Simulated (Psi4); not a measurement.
**One shape, several levels: TeF2 (SMILES F[Te]F)**

We compute a comparison of 3 runs (PBE0/def2-SVP, SVWN5/def2-TZVP, TPSS/def2-TZVP) of TeF2. 

Program for the calculation: Psi4 1.11.

5 further runs of the same task are left out: 5 set aside as unsound or not needed.

### Step 1. The system as given

TeF2: 3 atoms, total charge 0, spin state singlet. SMILES: `F[Te]F`. Geometry: a GFN2-xTB relaxation, a rough one for these elements and not checked as a minimum.

Bond lengths: Te1–F2 1.957 Å, Te1–F3 1.957 Å. Angles: F2–Te1–F3 90.3°.

### Step 2. The energy at PBE0/def2-SVP (core potential) (run 1)

input.inp

```
memory 1600 MB

molecule system {
  0 1
  Te     0.00933525    -0.01525009    -1.73839686
  F      2.61806437    -0.03307021     0.88399498
  F     -2.62739961     0.04833919     0.85438298
  units au
  symmetry c1
}

set globals {
  puream true
  e_convergence 1e-09
  d_convergence 1e-08
  scf_type pk
  dft_radial_points 99
  dft_spherical_points 590
}

E, wfn = energy("pbe0/def2-SVP", return_wfn=True)
oeprop(wfn, "MAYER_INDICES", "MULLIKEN_CHARGES", "LOWDIN_CHARGES")
```

Started as:

```sh
$ psi4 input.inp input.out -n 1
```

input.out:

```text
[...]
    !!!  WARNING: ECP capability is in beta. Please check occupations closely.  !!!
[...]
  Running in c1 symmetry.
[...]
  Nuclear repulsion =  132.235719292509742
[...]
  Multiplicity = 1
[...]
  Nalpha       = 21
  Nbeta        = 21
[...]
    Number of basis functions: 54
[...]
   @RKS iter   1:  -467.23528250838501   -2.50987e+00   9.34348e-03 DIIS/ADIIS
[...]
   @RKS iter  11:  -467.33184090175143   -1.64846e-12   4.41442e-09 DIIS
[...]
    Orbital Energies [Eh]
    ---------------------
    Doubly Occupied:
       1A    -24.759122     2A    -24.759038     3A     -6.403605
       4A     -4.535076     5A     -4.530664     6A     -4.508678
       7A     -1.717372     8A     -1.714135     9A     -1.695376
      10A     -1.691670    11A     -1.687625    12A     -1.168283
      13A     -1.149136    14A     -0.671135    15A     -0.478999
      16A     -0.455671    17A     -0.438764    18A     -0.414470
      19A     -0.407317    20A     -0.405916    21A     -0.247752
[...]
  @RKS Final Energy:  -467.33184090175143
   => Energetics <=
    Nuclear Repulsion Energy =            132.2357192925097422
    One-Electron Energy =               -1009.2052553199454223
    Two-Electron Energy =                 441.2120196298102428
    DFT Exchange-Correlation Energy =     -31.5743245041260003
    Empirical Dispersion Energy =           0.0000000000000000
    VV10 Nonlocal Energy =                  0.0000000000000000
    Total Energy =                       -467.3318409017514341
[...]
 Multipole Moments:
 ------------------------------------------------------------------------------------
     Multipole            Electronic (a.u.)      Nuclear  (a.u.)        Total (a.u.)
 ------------------------------------------------------------------------------------
 L = 1.  Multiply by 2.5417464519 to convert [e a0] to [Debye]
 Dipole X            :         -0.1293991            0.1219708           -0.0074283
 Dipole Y            :        -23.5461568           22.1530926           -1.3930642
 Dipole Z            :          0.0000000           -0.0000000            0.0000000
 Magnitude           :                                                    1.3930840
[...]
  Mulliken Charges: (a.u.)
   Center  Symbol    Alpha    Beta     Spin     Total
       1    TE    11.59363 11.59363  0.00000  0.81274
       2     F     4.70319  4.70319  0.00000 -0.40638
       3     F     4.70318  4.70318  0.00000 -0.40635
   Total alpha = 21.00000, Total beta = 21.00000, Total charge =  0.00000
  Lowdin Charges: (a.u.)
   Center  Symbol    Alpha    Beta     Spin     Total
       1    TE    11.66816 11.66816  0.00000  0.66369
       2     F     4.66594  4.66594  0.00000 -0.33188
       3     F     4.66590  4.66590  0.00000 -0.33181
[...]
```

Wall time 4.2 s (1 thread of Intel Xeon 6975P-C (Granite Rapids), shared host); peak memory 0.43 GiB.

### Step 3. The energy at SVWN5/def2-TZVP (core potential) (run 2)

f2te.py

```python
import psi4

psi4.set_memory(1600000000)
psi4.set_num_threads(1)
psi4.core.set_output_file('psi4.out', False)

m = psi4.geometry("""
0 1
Te     0.004940    -0.008070    -0.919920
F      1.385420    -0.017500     0.467790
F     -1.390360     0.025580     0.452120
symmetry c1
""")

psi4.set_options({
    'basis': 'def2-TZVP',
    'puream': True,
    'e_convergence': 1e-09,
    'd_convergence': 1e-08,
    'scf_type': 'pk',
    'dft_radial_points': 99,
    'dft_spherical_points': 590,
})

e_tot, wfn = psi4.energy('scf', dft_functional={"name": "SVWN5", "x_functionals": {"LDA_X": {}}, "c_functionals": {"LDA_C_VWN": {}}}, molecule=m, return_wfn=True)
psi4.oeprop(wfn, 'LOWDIN_CHARGES', 'WIBERG_LOWDIN_INDICES', 'DIPOLE')
print(f'scf energy: {e_tot:.10f} Eh')
```

Started as:

```sh
$ python f2te.py
```

psi4.out:

```text
[...]
    !!!  WARNING: ECP capability is in beta. Please check occupations closely.  !!!
[...]
  Running in c1 symmetry.
[...]
  Nuclear repulsion =  132.235719285483270
[...]
  Multiplicity = 1
[...]
  Nalpha       = 21
  Nbeta        = 21
[...]
    Number of basis functions: 112
[...]
   @RKS iter   1:  -465.85979467338797   -1.87684e+00   7.51921e-03 DIIS/ADIIS
[...]
   @RKS iter  11:  -466.16083791249991   -2.66027e-11   5.78406e-09 DIIS
[...]
    Orbital Energies [Eh]
    ---------------------
    Doubly Occupied:
       1A    -24.098766     2A    -24.098718     3A     -6.109606
       4A     -4.292991     5A     -4.289819     6A     -4.270679
       7A     -1.590137     8A     -1.587417     9A     -1.571646
      10A     -1.569111    11A     -1.565640    12A     -1.067713
      13A     -1.049551    14A     -0.620386    15A     -0.439878
      16A     -0.413224    17A     -0.384898    18A     -0.369307
      19A     -0.361218    20A     -0.358483    21A     -0.215322
[...]
  @RKS Final Energy:  -466.16083791249991
   => Energetics <=
    Nuclear Repulsion Energy =            132.2357192854832704
    One-Electron Energy =               -1008.8743634242775897
    Two-Electron Energy =                 450.4101358961212327
    DFT Exchange-Correlation Energy =     -39.9323296698268067
    Empirical Dispersion Energy =           0.0000000000000000
    VV10 Nonlocal Energy =                  0.0000000000000000
    Total Energy =                       -466.1608379124999146
[...]
 Multipole Moments:
 ------------------------------------------------------------------------------------
     Multipole            Electronic (a.u.)      Nuclear  (a.u.)        Total (a.u.)
 ------------------------------------------------------------------------------------
 L = 1.  Multiply by 2.5417464519 to convert [e a0] to [Debye]
 Dipole X            :         -0.1286499            0.1219708           -0.0066791
 Dipole Y            :        -23.4206269           22.1530926           -1.2675343
 Dipole Z            :          0.0000007           -0.0000000            0.0000007
 Magnitude           :                                                    1.2675519
[...]
```

The script printed:

```text
scf energy: -466.1608379125 Eh
```

Run time: 5.7 s. Hardware: 1 thread of Intel Xeon 6975P-C (Granite Rapids), shared host; peak memory 0.61 GiB.

### Step 4. Energy and gradient at TPSS/def2-TZVP (core potential) (run 3)

f2te.xyz

```xyz
3
F2Te
Te     0.004940    -0.008070    -0.919920
F      1.385420    -0.017500     0.467790
F     -1.390360     0.025580     0.452120
```

f2te.py

```python
import psi4

psi4.set_memory(1600000000)
psi4.set_num_threads(1)
psi4.core.set_output_file('f2te.out', False)

with open('f2te.xyz') as f:
    atoms = ''.join(f.readlines()[2:])
mol = psi4.geometry('0 1\n' + atoms + 'symmetry c1\nno_reorient\nno_com')

psi4.set_options({
    'puream': True,
    'e_convergence': 1e-09,
    'd_convergence': 1e-08,
    'scf_type': 'pk',
    'dft_radial_points': 99,
    'dft_spherical_points': 590,
})

E, wfn = psi4.gradient('tpss/def2-TZVP', return_wfn=True)
psi4.oeprop(wfn, 'MAYER_INDICES', 'QUADRUPOLE', 'MULLIKEN_CHARGES')
print('gradient / Eh bohr^-1')
print(E.np.round(6))
print(f'energy = {wfn.energy():.10f} Eh')
```

Started as:

```sh
$ python f2te.py
```

f2te.out, shortened:

```text
[...]
    !!!  WARNING: ECP capability is in beta. Please check occupations closely.  !!!
[...]
  Running in c1 symmetry.
[...]
  Nuclear repulsion =  132.235719285483242
[...]
  Multiplicity = 1
[...]
  Nalpha       = 21
  Nbeta        = 21
[...]
    Number of basis functions: 112
[...]
   @RKS iter   1:  -467.43144099547675   -1.69740e+00   7.40111e-03 ADIIS/DIIS
[...]
   @RKS iter  11:  -467.71092028225081   -1.47224e-11   9.38609e-09 DIIS
[...]
  @RKS Final Energy:  -467.71092028225081
   => Energetics <=
    Nuclear Repulsion Energy =            132.2357192854832419
    One-Electron Energy =               -1009.2498161397584227
    Two-Electron Energy =                 450.8949781759981761
    DFT Exchange-Correlation Energy =     -41.5918016039738134
    Empirical Dispersion Energy =           0.0000000000000000
    VV10 Nonlocal Energy =                  0.0000000000000000
    Total Energy =                       -467.7109202822508109
[...]
  -Total Gradient:
     Atom            X                  Y                   Z
    ------   -----------------  -----------------  -----------------
       1        0.000109696056    -0.000281098187    -0.032141434337
       2        0.009907055525    -0.000014500826     0.016076148378
       3       -0.010015899104     0.000294156288     0.015900840316
[...]
 Multipole Moments:
 ------------------------------------------------------------------------------------
     Multipole            Electronic (a.u.)      Nuclear  (a.u.)        Total (a.u.)
 ------------------------------------------------------------------------------------
 L = 1.  Multiply by 2.5417464519 to convert [e a0] to [Debye]
 Dipole X            :         -0.1336815            0.1400287            0.0063472
 Dipole Y            :          0.2177166           -0.2285813           -0.0108647
 Dipole Z            :         24.8376046          -26.0761229           -1.2385183
 Magnitude           :                                                    1.2385822
 L = 2.  Multiply by 1.3450342976 to convert [e a0^2] to [Debye ang]
 Quadrupole XX       :       -151.5417212          123.8194995          -27.7222217
 Quadrupole XY       :          1.9267109           -1.9256935            0.0010174
[...]
  Mulliken Charges: (a.u.)
   Center  Symbol    Alpha    Beta     Spin     Total
[...]
```

Standard output:

```text
gradient / Eh bohr^-1
[[ 1.1000e-04 -2.8100e-04 -3.2141e-02]
 [ 9.9070e-03 -1.5000e-05  1.6076e-02]
 [-1.0016e-02  2.9400e-04  1.5901e-02]]
energy = -467.7109202823 Eh
```

It took 25 s on 1 thread of Intel Xeon 6975P-C (Granite Rapids), shared host; peak memory 0.62 GiB.

### Step 5. Overview of the runs

| run | level | task | energy (Eh) | dipole moment (D) | HOMO energy (eV) | LUMO energy (eV) | wall time |
| --- | --- | --- | --- | --- | --- | --- | --- |
| 1 | PBE0/def2-SVP (core potential) | energy | -467.331841 | 3.54 | -6.74 | -3.09 | 4.2 s |
| 2 | SVWN5/def2-TZVP (core potential) | energy | -466.160838 | 3.22 | -5.86 | -4.42 | 5.7 s |
| 3 | TPSS/def2-TZVP (core potential) | gradient | -467.710920 | 3.15 | -5.80 | -4.06 | 25 s |

### Step 6. What came out

| quantity | value |
| --- | --- |
| run 3: total energy | -467.71092 Eh |
| run 3: dipole moment | 3.15 D |
| run 3: HOMO energy | -5.80 eV |
| run 3: LUMO energy | -4.06 eV |
| run 3: HOMO–LUMO gap | 1.74 eV |
| run 3: largest force on an atom | 1.653 eV/Å |

What this shows: The dipole moment (its size) runs from 3.15 D (TPSS/def2-TZVP) to 3.54 D (PBE0/def2-SVP). The two ends differ in method and basis. The HOMO–LUMO gap runs from 1.44 eV (SVWN5/def2-TZVP) to 3.65 eV (PBE0/def2-SVP). Totals of different functionals can't be ranked against each other. All runs together took 35 s, the longest 25 s.
